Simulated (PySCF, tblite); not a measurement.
# C6H9O2−: tautomers, NMR shifts, electronic excitations, part 4 of 4

tblite 0.8.0 and PySCF 2.14.0. Atoms count from 0. Earlier steps stand in the parts before.

## 24. Single point (C6H9O2−, C=CC/C(C)=C(/[O-])O): wB97X-D3(BJ)/def2-SV(P) in 1,4-dioxane

Geometry: PBE0-D3(BJ)/def2-SVP.

Job settings and geometry (Å):

```
{"job": {"kind": "sp", "xc": "wB97X", "basis": "def2-SV(P)", "d3": "d3bj", "grid": 2, "solvent": "1,4-dioxane"}, "charge": -1, "multiplicity": 1}
C      2.489916     0.200573    -1.004133
C      1.349386    -0.506215    -0.999876
C      0.508155    -0.832785     0.196992
C     -0.708074     0.051078     0.177964
C     -0.554613     1.475514     0.594494
C     -1.919256    -0.375720    -0.358063
O     -2.995350     0.238771    -0.501576
O     -1.929382    -1.710860    -0.801410
H      2.955774     0.524001    -0.065597
H      2.984504     0.501729    -1.933882
H      0.895844    -0.796855    -1.956934
H      0.203361    -1.891104     0.163062
H      1.110132    -0.684618     1.118685
H     -1.513288     1.996560     0.447351
H     -0.266107     1.595690     1.664034
H      0.223116     2.023614     0.016028
H     -2.850206    -1.784864    -1.082978
```

The program printed:

```text
final grid: 138016 points
cycle   1  E = -384.3849524600  dE = -5.517e-04  |g| = 1.691e-02  |ddm| = 1.585e-01
cycle   2  E = -384.3850038793  dE = -5.142e-05  |g| = 1.237e-02  |ddm| = 4.005e-02
cycle   3  E = -384.3850392663  dE = -3.539e-05  |g| = 3.379e-03  |ddm| = 1.501e-02
cycle   4  E = -384.3850431806  dE = -3.914e-06  |g| = 1.384e-03  |ddm| = 7.473e-03
cycle   5  E = -384.3850442923  dE = -1.112e-06  |g| = 4.303e-04  |ddm| = 4.769e-03
cycle   6  E = -384.3850444140  dE = -1.217e-07  |g| = 2.023e-04  |ddm| = 1.546e-03
cycle   7  E = -384.3850444418  dE = -2.785e-08  |g| = 5.491e-05  |ddm| = 7.536e-04
cycle   8  E = -384.3850444446  dE = -2.788e-09  |g| = 1.757e-05  |ddm| = 2.811e-04
converged SCF energy = -384.3850444446
```

Wall time 17 s (1 thread of Arm Neoverse N1, shared host); peak memory 0.79 GiB.

## 25. Tautomers: wB97X-D3(BJ)/def2-SV(P)

This step combines the energies above: geometries from PBE0-D3(BJ)/def2-SVP, zero-point and thermal terms from GFN2-xTB.

Job settings and geometry (Å):

```
{"job": {"kind": "ta", "tautomers": ["C=CCC(C)=C([O-])O"], "geom": {"xc": "PBE0", "basis": "def2-SVP", "d3": "d3bj", "grid": 1}, "level": {"xc": "wB97X", "basis": "def2-SV(P)", "d3": "d3bj", "solvents": ["1,4-dioxane"]}}, "charge": -1, "multiplicity": 1}
C     -2.574010    -0.710205    -0.527719
C     -1.366213    -1.050934    -0.063195
C     -0.046116    -0.713576    -0.658438
C      0.857274     0.121080     0.252015
C      0.397967     1.560368     0.404082
C      2.364816     0.009491    -0.214707
O      2.681146    -1.085672    -0.720773
O      3.067758     1.011127     0.007928
H     -2.680386    -0.126136    -1.448799
H     -3.495241    -0.995564    -0.009710
H     -1.319825    -1.625216     0.874528
H      0.546986    -1.622851    -0.866946
H     -0.185156    -0.193054    -1.623321
H      0.844943    -0.356032     1.253794
H      0.360807     2.056816    -0.580901
H     -0.604795     1.641045     0.861070
H      1.133857     2.110075     1.006489
```

Output (the driver's rows laid out field by field):

```text
tautomers, wB97X-D3(BJ)/def2-SV(P) // PBE0-D3(BJ)/def2-SVP

row 1
  formula                 C6H9O2
  charge                  -1
  multiplicity            1
  smiles                  C=CC[C@H](C)C(=O)[O-]
  kept                    yes
  pieces                  1
  point_group             C1
  electronic              0.0
  enthalpy                0.0
  free_energy             0.0
  solution                1,4-dioxane 0.0
  share_gas               1.0
  share_solution          1,4-dioxane 1.0

row 2
  formula                 C6H9O2
  charge                  -1
  multiplicity            1
  smiles                  C=CC/C(C)=C(/[O-])O
  kept                    yes
  pieces                  1
  point_group             C1
  electronic              120.27
  enthalpy                115.71
  free_energy             117.39
  solution                1,4-dioxane 127.97
  share_gas               2.717e-21
  share_solution          1,4-dioxane 3.807e-23
```

It took 62 s on 1 thread of Arm Neoverse N1, shared host; peak memory 0.78 GiB.

Energies above the first form (kJ/mol, gas phase, 298 K for the thermal columns):

| no. | tautomer | electronic | enthalpy | free energy |
| --- | --- | --- | --- | --- |
| form 0 | C=CC[C@H](C)C(=O)[O-] | 0.0 | 0.0 | 0.0 |
| form 1 | C=CC/C(C)=C(/[O-])O | 120.3 | 115.7 | 117.4 |

Free energies in a continuum (kJ/mol, same sign): 1,4-dioxane: form 0 0.0, form 1 128.0.

Shares at 298 K in the gas phase: 0: 100 %, 1: 0 %.

## 26. Summary of results

This closing draws on all 4 parts.

```
                                                              quantity                                         value
                             strongest single infrared mode (GFN2-xTB)                         1795 cm⁻¹, 621 km/mol
                                          zero-point energy (GFN2-xTB)                                 85.1 kcal/mol
                                                           point group                                            C1
                                  rotational constants (main isotopes)                          4.24, 1.15, 0.96 GHz
            ΔH above the first form, form 0 (wB97X-D3(BJ)/ma-def2-SVP)                                    0.0 kJ/mol
            ΔH above the first form, form 1 (wB97X-D3(BJ)/ma-def2-SVP)                                  100.2 kJ/mol
                                13C shifts against TMS (PBE0/pcSseg-1)     171.3, 161.7, 110.0, 47.0, 42.9, 18.9 ppm
1H shifts against TMS (PBE0/pcSseg-1, means over atoms taken as alike)  6.00, 4.64, 4.49, 4.38, 1.18, 1.07, 0.89 ppm
                                17O shifts against H2O (PBE0/pcSseg-1)                              327.6, 314.7 ppm
                                       lowest singlet (PBE0/def2-SVPD)                   4.45 eV (279 nm), f = 0.006
                              brightest single state of those computed                   state 2, 4.49 eV, f = 0.086
            ΔH above the first form, form 0 (TPSSh-D3(BJ)/ma-def2-SVP)                                    0.0 kJ/mol
            ΔH above the first form, form 1 (TPSSh-D3(BJ)/ma-def2-SVP)                                   91.7 kJ/mol
             ΔH above the first form, form 0 (wB97X-D3(BJ)/def2-SV(P))                                    0.0 kJ/mol
             ΔH above the first form, form 1 (wB97X-D3(BJ)/def2-SV(P))                                  115.7 kJ/mol
```

In words: The lowest mode is slightly imaginary (11i cm⁻¹), a soft motion within the noise of the Hessian, so the minimum is not strictly shown. The strongest single mode, at 1795 cm⁻¹, moves mainly C5. Unscaled tight-binding wavenumbers are off by several per cent, some by more. Its intensities can rank the bands wrongly. Over 16 steps the energy fell by 0.153 eV; of the close pairs, C3–C5 changed most, 1.605 to 1.582 Å (PBE0/def2-SVP). No frequency check was run at this level, so the end point may be a saddle. At wB97X-D3(BJ)/ma-def2-SVP the ΔH above the first form runs from 0.0 kJ/mol (form 0) to 100.2 kJ/mol (form 1). The lowest singlet, at 4.45 eV, is HOMO→LUMO 0.96 and is weak; of the 6 states computed, the strongest absorption comes from state 2 at 4.49 eV. The lowest singlet lies above −ε(HOMO); no detachment energy was computed, so the anion's states may not be bound. At TPSSh-D3(BJ)/ma-def2-SVP the ΔH above the first form runs from 0.0 kJ/mol (form 0) to 91.7 kJ/mol (form 1). At wB97X-D3(BJ)/def2-SV(P) the ΔH above the first form runs from 0.0 kJ/mol (form 0) to 115.7 kJ/mol (form 1).
